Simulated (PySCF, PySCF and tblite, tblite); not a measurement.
# arachno-B5H11 (Cl for H, site c on B) (B₅H₁₀Cl): a path driven as a shift of bonds, and NMR exchange, part 2 of 2

PySCF and tblite. Atoms count from 0. The steps go on from the part before.

## 13. Shieldings, saddle of leg 1: PBE0/pcSseg-1

Job settings and geometry (Å):

```
{"job": {"kind": "nmr", "xc": "PBE0", "basis": "pcSseg-1", "pop": false}, "charge": 0, "multiplicity": 1}
B     -1.339945     0.466863     1.388523
B      1.009900     0.942006    -0.947015
B      0.207328     1.081559     0.528451
B      0.051933    -0.551792     0.872407
B      0.205504    -1.373359    -1.416096
H     -1.448844     0.925931     2.466566
H      2.181888     1.032844    -1.011357
H      0.336673     2.125837     1.032835
Cl     1.195505    -1.253684     1.981805
H      0.928490    -2.292702    -1.504796
H     -1.972617     0.999855     0.537504
H      0.430357     1.650184    -1.697548
H      0.805485    -0.306622    -1.583141
H     -1.613375    -0.722281     1.433806
H     -0.821006    -1.397454    -1.983406
H     -0.157274    -1.327184    -0.098537
```

What it wrote:

```text
coarse grid: 13256 points
cycle   1  E = -589.9311420439  dE =  4.232e-01  |g| = 3.162e-01  |ddm| = 3.432e+00
cycle   2  E = -589.9331448492  dE = -2.003e-03  |g| = 3.252e-01  |ddm| = 8.686e-01
cycle   3  E = -589.9650544007  dE = -3.191e-02  |g| = 6.160e-02  |ddm| = 4.775e-01
cycle   4  E = -589.9661379739  dE = -1.084e-03  |g| = 1.885e-02  |ddm| = 9.977e-02
cycle   5  E = -589.9662472213  dE = -1.092e-04  |g| = 5.317e-03  |ddm| = 3.162e-02
cycle   6  E = -589.9662563239  dE = -9.103e-06  |g| = 1.021e-03  |ddm| = 9.422e-03
final grid: 121512 points
cycle   7  E = -589.9946981661  dE = -5.497e-05  |g| = 5.682e-03  |ddm| = 3.802e-02
cycle   8  E = -589.9946968348  dE =  1.331e-06  |g| = 5.999e-03  |ddm| = 1.409e-02
cycle   9  E = -589.9947082877  dE = -1.145e-05  |g| = 1.166e-03  |ddm| = 9.217e-03
cycle  10  E = -589.9947086369  dE = -3.492e-07  |g| = 1.760e-04  |ddm| = 1.665e-03
cycle  11  E = -589.9947086459  dE = -9.007e-09  |g| = 5.267e-05  |ddm| = 2.602e-04
cycle  12  E = -589.9947086468  dE = -8.679e-10  |g| = 1.466e-05  |ddm| = 9.604e-05
converged SCF energy = -589.9947086468

GIAO shielding tensors (ppm)
atom      isotropic    diamagn.    paramagn.     s11        s22        s33       span
  0 B      110.828     194.377     -83.549     67.570    112.356    152.559     84.990
  1 B       89.817     194.743    -104.925     78.597     87.050    103.804     25.207
  2 B        7.666     202.806    -195.140   -126.626      2.429    147.196    273.822
  3 B       73.591     196.639    -123.048     32.503     81.372    106.900     74.397
  4 B       95.327     194.695     -99.368     57.140    107.681    121.160     64.020
  5 H       28.050      28.714      -0.664     26.954     27.531     29.666      2.712
  6 H       27.212      29.080      -1.869     24.798     27.317     29.520      4.721
  7 H       21.161      30.121      -8.960     10.536     26.397     26.549     16.013
  8 Cl     759.169    1148.605    -389.437    560.924    806.490    910.093    349.169
  9 H       27.647      29.683      -2.037     26.286     26.978     29.676      3.390
 10 H       30.238      29.772       0.466     26.547     28.323     35.843      9.295
 11 H       27.210      29.237      -2.027     24.021     27.566     30.042      6.021
 12 H       33.855      33.772       0.083     28.881     32.287     40.397     11.516
 13 H       26.961      27.478      -0.518     22.209     27.063     31.610      9.401
 14 H       27.774      30.095      -2.321     26.389     26.861     30.071      3.683
 15 H       30.632      34.862      -4.230     27.200     31.180     33.515      6.314
```

Wall time 21 s (1 thread of Intel Xeon Platinum 8488C, shared host); peak memory 0.81 GiB.

In short: HOMO -8.83 eV, LUMO -3.15 eV; dipole 0.43 D.

The fields below are evaluated on a grid from the run's orbitals.

Frontier orbitals at PBE0/pcSseg-1, with the share of their density that lies nearest to each atom:

```
orbital  energy (eV)                                   lies on
   HOMO        -8.83  B1, B2 about 23 % each; H11 11 %; B0 9 %
   LUMO        -3.15                 B2 33 %; B3 16 %; Cl8 8 %
```

ELF in a plane through or near 7 of the atoms.

Ten even steps from '0' (0.00) to '9' (1.00):
```
0000000000000000000000000000
0000000000000000000000000000
0000000000000000000000000000
0000000000000000000000000000
0000000047620000001231000000
0000000399981166114888300000
0000000399982599536999600000
0000365479983799611899610000
0005999931564477303254100000
0007999932477421488730000000
0006999963787631799960000000
0002699734641684599960000000
0000000016840781013200000000
0000000069996661244100000000
0000000199995235664200000000
0000000069971013432100000000
0000000003310001110000000000
0000000000000000000000000000
0000000000000000000000000000
0000000000000000000000000000
```
The map spans 11.2 Å across and 9.2 Å up, centred on the molecule. Atoms in the plane (x, y in Å): B0 (-1.9, 0.3), B1 (0.9, -1.4), B4 (1.7, 0.9), H5 (-3.0, 0.2), H12 (1.8, -0.3), H13 (-1.6, 1.5), H15 (0.5, 1.2).

log10 of the density (e/Å³) in the same plane.

Ten even steps from ' ' (-4.0) to '@' (0.7):
```
                                                        
                                                        
              ..............................            
            ..::::------::::::::::::----::::..          
          ..::--========--------==========--::....      
      ..::::--==********++++++************++==::::      
    ..::----==++##%%%%##****##############**==--::..    
    ..--==++****##%%%%######%%%%####%%%%##**++--::..    
  ..::==++**##%%%%%%%%%%##########%%@@%%##++==--::      
  ..::==++##%%%%%%@@%%%%######**##%%%%##**++--::..      
  ..::==++**##%%####%%%%%%####**##%%@@##**==--....      
    ::--==++******####%%%%%%######%%%%##++==::..        
    ..::::--==++**####%%%%%%%%@@%%####**==--::          
      ....::--==**##%%%%######%%@@%%##++==--..          
          ..::==++**####****####%%##**++==::..          
            ..--==++++++++++++******++==--::..          
            ..::----====----==========--::..            
              ....::::::::::::--------::..              
                            ............                
                                                        
```
The map spans 11.2 Å across and 9.2 Å up, centred on the molecule. Atoms in the plane (x, y in Å): B0 (-1.9, 0.3), B1 (0.9, -1.4), B4 (1.7, 0.9), H5 (-3.0, 0.2), H12 (1.8, -0.3), H13 (-1.6, 1.5), H15 (0.5, 1.2).

On the surface of density 0.002 e/bohr³ the electrostatic potential runs from -0.19 to 1.18 V.

## 14. Shieldings, end: PBE0/pcSseg-1

Job settings and geometry (Å):

```
{"job": {"kind": "nmr", "xc": "PBE0", "basis": "pcSseg-1", "pop": false}, "charge": 0, "multiplicity": 1}
B     -2.140586     0.218836     1.054160
B      1.348338     1.062231    -0.920457
B      1.617428     1.017007     0.708404
B     -0.813250    -0.786633     1.126910
B      0.040741    -1.137779    -1.276357
H     -2.184585     1.285347     1.546599
H      2.294791     1.004414    -1.630734
H      2.421251     1.675990     1.264532
Cl     0.737524     0.035401     1.822878
H      0.787445    -2.046141    -1.284878
H     -3.128988    -0.121329     0.522672
H      0.622829     1.940522    -1.261451
H      0.634547    -0.051444    -1.325570
H     -0.923973    -1.814666     1.710243
H     -0.865063    -1.158222    -2.023850
H     -0.492386    -1.112132    -0.063635
```

What it wrote:

```text
coarse grid: 13256 points
cycle   1  E = -589.8852257954  dE =  3.311e-01  |g| = 3.093e-01  |ddm| = 3.379e+00
cycle   2  E = -589.8974116965  dE = -1.219e-02  |g| = 2.627e-01  |ddm| = 8.979e-01
cycle   3  E = -589.9201267882  dE = -2.272e-02  |g| = 4.119e-02  |ddm| = 4.375e-01
cycle   4  E = -589.9205436126  dE = -4.168e-04  |g| = 1.171e-02  |ddm| = 5.871e-02
cycle   5  E = -589.9205791394  dE = -3.553e-05  |g| = 3.915e-03  |ddm| = 1.731e-02
cycle   6  E = -589.9205842151  dE = -5.076e-06  |g| = 6.196e-04  |ddm| = 5.623e-03
final grid: 121512 points
cycle   7  E = -589.9500930665  dE = -5.458e-05  |g| = 5.215e-03  |ddm| = 4.345e-02
cycle   8  E = -589.9500960199  dE = -2.953e-06  |g| = 4.048e-03  |ddm| = 1.192e-02
cycle   9  E = -589.9501013627  dE = -5.343e-06  |g| = 6.164e-04  |ddm| = 5.932e-03
cycle  10  E = -589.9501014569  dE = -9.414e-08  |g| = 1.081e-04  |ddm| = 8.709e-04
cycle  11  E = -589.9501014601  dE = -3.188e-09  |g| = 4.235e-05  |ddm| = 1.606e-04
cycle  12  E = -589.9501014606  dE = -5.850e-10  |g| = 8.141e-06  |ddm| = 5.965e-05
converged SCF energy = -589.9501014606

GIAO shielding tensors (ppm)
atom      isotropic    diamagn.    paramagn.     s11        s22        s33       span
  0 B       -7.844     193.209    -201.053   -114.858    -45.156    136.482    251.340
  1 B       97.485     190.965     -93.480     70.164     88.608    133.682     63.519
  2 B        7.985     199.037    -191.052   -129.505     37.249    116.212    245.717
  3 B       98.242     193.887     -95.645     76.464    102.128    116.133     39.670
  4 B       94.747     192.618     -97.871     75.274     89.686    119.280     44.006
  5 H       22.305      29.532      -7.227     10.146     27.514     29.255     19.109
  6 H       27.613      28.825      -1.212     25.061     26.873     30.905      5.844
  7 H       23.426      29.057      -5.632     18.845     25.095     26.337      7.492
  8 Cl     647.584    1150.418    -502.834    375.771    685.949    881.031    505.260
  9 H       27.818      29.957      -2.139     25.448     27.851     30.154      4.706
 10 H       22.099      29.628      -7.528     11.090     26.180     29.028     17.939
 11 H       27.751      28.719      -0.968     25.248     26.960     31.046      5.798
 12 H       37.684      35.443       2.241     33.617     36.273     43.161      9.544
 13 H       26.920      29.613      -2.693     23.397     26.239     31.125      7.728
 14 H       27.770      29.718      -1.948     25.537     27.852     29.921      4.383
 15 H       36.071      37.089      -1.018     31.983     32.723     43.506     11.523
```

Run time: 15 s. Hardware: 1 thread of Intel Xeon Platinum 8488C, shared host; peak memory 0.74 GiB.

In short: HOMO -8.71 eV, LUMO -2.40 eV; dipole 2.70 D.

## 15. Single-point energy, minimum 1: PBE0/pcSseg-1

Job settings and geometry (Å):

```
{"job": {"kind": "sp", "xc": "PBE0", "basis": "pcSseg-1", "pop": false}, "charge": 0, "multiplicity": 1}
B     -1.321604     0.577281     1.376115
B      1.039874     0.977509    -0.926841
B      0.209171     1.075220     0.514318
B     -0.126161    -0.609187     0.901862
B      0.209334    -1.366344    -1.463766
H     -1.441379     0.922299     2.491018
H      2.214755     1.030126    -0.989029
H      0.323200     2.129307     1.013210
Cl     1.130576    -1.217499     2.022331
H      0.903597    -2.308788    -1.537042
H     -2.147575     0.932259     0.615953
H      0.501673     1.678411    -1.715386
H      0.822325    -0.314825    -1.589967
H     -1.335999    -0.771285     1.400847
H     -0.820875    -1.372155    -2.025611
H     -0.164605    -1.328297    -0.124533
```

What it wrote:

```text
coarse grid: 13256 points
cycle   1  E = -589.9456489861  dE =  3.898e-01  |g| = 2.966e-01  |ddm| = 3.467e+00
cycle   2  E = -589.9494631347  dE = -3.814e-03  |g| = 2.993e-01  |ddm| = 9.346e-01
cycle   3  E = -589.9766527829  dE = -2.719e-02  |g| = 5.355e-02  |ddm| = 5.184e-01
cycle   4  E = -589.9774515213  dE = -7.987e-04  |g| = 1.712e-02  |ddm| = 9.161e-02
cycle   5  E = -589.9775406273  dE = -8.911e-05  |g| = 4.628e-03  |ddm| = 2.933e-02
cycle   6  E = -589.9775474446  dE = -6.817e-06  |g| = 1.134e-03  |ddm| = 8.560e-03
final grid: 121512 points
cycle   7  E = -590.0050666118  dE = -5.929e-05  |g| = 5.656e-03  |ddm| = 4.351e-02
cycle   8  E = -590.0050656381  dE =  9.737e-07  |g| = 5.903e-03  |ddm| = 1.465e-02
cycle   9  E = -590.0050768605  dE = -1.122e-05  |g| = 1.030e-03  |ddm| = 9.318e-03
cycle  10  E = -590.0050771235  dE = -2.630e-07  |g| = 1.817e-04  |ddm| = 1.619e-03
cycle  11  E = -590.0050771328  dE = -9.319e-09  |g| = 5.658e-05  |ddm| = 2.990e-04
cycle  12  E = -590.0050771338  dE = -1.038e-09  |g| = 1.381e-05  |ddm| = 9.509e-05
cycle  13  E = -590.0050771339  dE = -5.980e-11  |g| = 2.348e-06  |ddm| = 2.538e-05
converged SCF energy = -590.0050771339
```

Wall time 8.2 s (1 thread of Intel Xeon Platinum 8488C, shared host); peak memory 0.59 GiB.

This run: HOMO -8.79 eV, LUMO -2.86 eV; dipole 1.40 D.

**Single-point energy, saddle of leg 2: PBE0/pcSseg-1**

Job settings and geometry (Å):

```
{"job": {"kind": "sp", "xc": "PBE0", "basis": "pcSseg-1", "pop": false}, "charge": 0, "multiplicity": 1}
B     -1.403704     0.562176     1.305394
B      1.085823     1.023045    -0.890242
B      0.329080     1.011108     0.593152
B     -0.199160    -0.606534     0.883201
B      0.166190    -1.377762    -1.515600
H     -1.539255     0.975046     2.394457
H      2.254633     0.937388    -1.004249
H      0.511974     1.957009     1.259843
Cl     1.246725    -0.793349     1.946129
H      0.875293    -2.309987    -1.569377
H     -2.255640     0.796489     0.533376
H      0.584519     1.765015    -1.660453
H      0.718200    -0.312313    -1.657759
H     -1.311076    -0.830275     1.477078
H     -0.898924    -1.441743    -2.001196
H     -0.164679    -1.355313    -0.093755
```

What it wrote:

```text
coarse grid: 13256 points
cycle   1  E = -589.9371872868  dE =  3.723e-01  |g| = 2.740e-01  |ddm| = 3.437e+00
cycle   2  E = -589.9429970569  dE = -5.810e-03  |g| = 2.589e-01  |ddm| = 8.533e-01
cycle   3  E = -589.9652666518  dE = -2.227e-02  |g| = 4.734e-02  |ddm| = 4.698e-01
cycle   4  E = -589.9659235913  dE = -6.569e-04  |g| = 1.459e-02  |ddm| = 7.126e-02
cycle   5  E = -589.9659842446  dE = -6.065e-05  |g| = 4.327e-03  |ddm| = 2.270e-02
cycle   6  E = -589.9659897472  dE = -5.503e-06  |g| = 1.321e-03  |ddm| = 8.067e-03
final grid: 121512 points
cycle   7  E = -589.9944029923  dE = -5.811e-05  |g| = 6.355e-03  |ddm| = 4.143e-02
cycle   8  E = -589.9943991132  dE =  3.879e-06  |g| = 7.311e-03  |ddm| = 1.656e-02
cycle   9  E = -589.9944158470  dE = -1.673e-05  |g| = 1.079e-03  |ddm| = 1.042e-02
cycle  10  E = -589.9944161295  dE = -2.825e-07  |g| = 1.559e-04  |ddm| = 1.529e-03
cycle  11  E = -589.9944161365  dE = -6.959e-09  |g| = 4.621e-05  |ddm| = 2.926e-04
cycle  12  E = -589.9944161371  dE = -6.607e-10  |g| = 1.189e-05  |ddm| = 8.561e-05
converged SCF energy = -589.9944161371
```

Run time: 7.5 s. Hardware: 1 thread of Intel Xeon Platinum 8488C, shared host; peak memory 0.59 GiB.

In short: HOMO -8.63 eV, LUMO -2.59 eV; dipole 1.69 D.

## 16. Barriers, rates and exchange

Job settings and geometry (Å):

```
{"job": {"charge": 0, "mult": 1, "kind": "path", "motion": "shift", "what": "exchange of bridging and terminal hydrogen", "atoms": [10, 5, 0, 2], "drives": [{"terms": [["d", [10, 2], 1], ["d", [5, 2], -1]], "neg": true, "n": 14}], "study": "path", "level": {"kind": "nmr", "xc": "PBE0", "basis": "pcSseg-1"}, "fields": [90, 800, 900], "first": 2, "seed": 671, "refine": {"xc": "B3LYP", "basis": "def2-SVP"}}, "charge": 0, "multiplicity": 1}
B     -1.366248     0.276435     1.302275
B      0.880725     0.788506    -0.890103
B     -0.039467     1.170257     0.623364
B      0.370847    -0.405853     0.770865
B      0.135176    -1.400133    -1.279383
H     -1.659118     0.649558     2.377396
H      2.055618     0.855103    -0.894579
H      0.410811     2.069580     1.226417
Cl     1.678314    -0.969074     1.797053
H      0.907373    -2.248746    -1.525002
H     -1.307789     1.318674     0.438199
H      0.353892     1.616412    -1.553731
H      0.614254    -0.293432    -1.631674
H     -2.098843    -0.522256     0.847289
H     -0.961044    -1.493009    -1.690781
H     -0.005915    -1.381758     0.038129
```

What it wrote:

```text
stationary points (kcal/mol above the start)
  n  kind          group   xTB      DFT    lowest mode
  0  minimum      C1       0.00     0.00     118.5
  1  saddle       C1       9.60    24.20    -330.7
  2  intermediate C1       8.09    17.72      86.4
  3  saddle       C1       9.11    24.34    -136.0
  4  minimum      C1      -6.79    52.54      32.3

GFN2-xTB energies: T/K, barrier G, reaction G (kcal/mol), k forward, k back (1/s)
 150.00     7.73    -7.97       11.5   2.77e-11
 200.00     7.71    -8.12   9.65e+03   1.29e-05
 250.00     7.70    -8.28    5.7e+05     0.0331
 298.15     7.68    -8.43   8.16e+06       5.36
 350.00     7.66    -8.61   6.46e+07        271
 400.00     7.65    -8.78    2.9e+08   4.61e+03
 500.00     7.63    -9.13   2.44e+09   2.48e+05

PBE0/pcSseg-1 + D3(BJ) energies: T/K, barrier G, reaction G (kcal/mol), k forward, k back (1/s)
 150.00    22.74    51.36   1.83e-21   1.22e+54
 200.00    22.74    51.21   4.39e-13   3.97e+43
 250.00    22.75    51.05   4.83e-08   2.05e+37
 298.15    22.76    50.89   8.93e-05   1.81e+33
 350.00    22.77    50.72     0.0297   1.39e+30
 400.00    22.79    50.55       1.96    8.1e+27
 500.00    22.83    50.20        708   6.17e+24
```

Barriers by level (kcal/mol; entropies in cal/(mol K)). Zero-point and thermal terms come from xTB in every row. ΔG‡ leaves symmetry out; the rate counts one path and all 2 saddles; effective ΔG‡, where given, is the barrier that would give that rate by Eyring's equation alone:

| level | ΔE‡ | with zero-point | ΔH‡ | ΔS‡ | ΔG‡ (298 K) | ΔE of reaction | k at 298 K (1/s) | effective ΔG‡ |
| --- | --- | --- | --- | --- | --- | --- | --- | --- |
| GFN2-xTB | 9.60 | 7.79 | 7.89 | 0.7 | 7.68 | -6.79 | 8.2e+06 | 8.02 |
| PBE0/pcSseg-1 + D3(BJ) | 24.34 | 22.79 | 22.77 | 0.0 | 22.76 | 52.54 | – | – |

Where the barrier is not positive, the rates in the log have no meaning.

## 17. What came out

The summary covers parts 1 to 2.

```
                               quantity                                                      value
                     barrier (GFN2-xTB)                                           ΔE‡ 9.6 kcal/mol
 xTB's saddle at PBE0/pcSseg-1 + D3(BJ)  24.3 kcal/mol from the start, 22.8 with zero-point energy
stages that failed or stayed incomplete                                                          1
```

On the xTB geometries PBE0/pcSseg-1 + D3(BJ) finds no proper saddle: the saddle lies below the end, so these points are not stationary on its surface. No rate or coalescence follows from it. It was not proven that each saddle links the two ends. The DFT refinement failed, so xTB geometries stand.
